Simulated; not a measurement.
# SbAu: the cost of one run

Computed with an electronic-structure code (DFT r2SCAN, scalar-relativistic, plane waves, PAW, unless a step's input says otherwise).

1 further run of the same task is left out (set aside as unsound or not needed). Runs told in other sessions of the task aren't counted.

## Step 1: The system as given

The structure is cubic, space group Pm-3m (No. 221). Conventional cell: a = 3.585 Å, b = 3.585 Å, c = 3.585 Å, α = 90.00°, β = 90.00°, γ = 90.00°. Around Y (site symmetry m-3m) lie 8 Au at 3.10 Å. Au (site symmetry m-3m) has 8 Y at 3.10 Å in its first shell of neighbours.

Coordinates:

```cif
data_structure
_symmetry_space_group_name_H-M 'Pm-3m'
_symmetry_Int_Tables_number 221
_cell_length_a 3.5850
_cell_length_b 3.5850
_cell_length_c 3.5850
_cell_angle_alpha 90.000
_cell_angle_beta 90.000
_cell_angle_gamma 90.000
_cell_volume 46.07
loop_
_atom_site_label
_atom_site_type_symbol
_atom_site_symmetry_multiplicity
_atom_site_Wyckoff_symbol
_atom_site_fract_x
_atom_site_fract_y
_atom_site_fract_z
_atom_site_occupancy
Y1 Y 1 b 0.50000 0.50000 0.50000 1
Au1 Au 1 a 0.00000 0.00000 0.00000 1
```

This cell was relaxed beforehand with the same method: volume 23.04 Å³/atom, gap on the mesh none (metal).

## Step 2: Swap Y → Sb

SbAu starts from the relaxed positions of YAu, with all lengths scaled by 0.890, a guess from tabulated radii.

## Step 3: Quick check of gap, pressure and forces (SbAu)

Input file input.yaml:

```yaml
crystal:
  lattice:
    - [3.1903627912, 0.0, 0.0]
    - [0.0, 3.1903627912, 0.0]
    - [0.0, 0.0, 3.1903627912]
  atoms:
    - { symbol: Sb, position: [0.5, 0.5, 0.5] }
    - { symbol: Au, position: [0.0, 0.0, 0.0] }
basis:
  ecutwfc: 500
kpoints:
  mp_grid: { grid: [6, 6, 6] }
hamiltonian:
  xc: r2scan
scf:
  occupations: { method: gaussian, width: 0.1 }
output:
  forces: true
  stress: true
  eigenvalues: true
```

On the command line:

```bash
$ dft run input.yaml --threads 1 --pin off --max-ram 2560MiB --backend cpu --events-out ev --progress --plain --runs-dir out
```

**Question.** How long does this run take on 1 thread of Arm Neoverse V1, shared host, and how much memory does it need?

About 2.6 s, with a peak of 0.35 GiB.
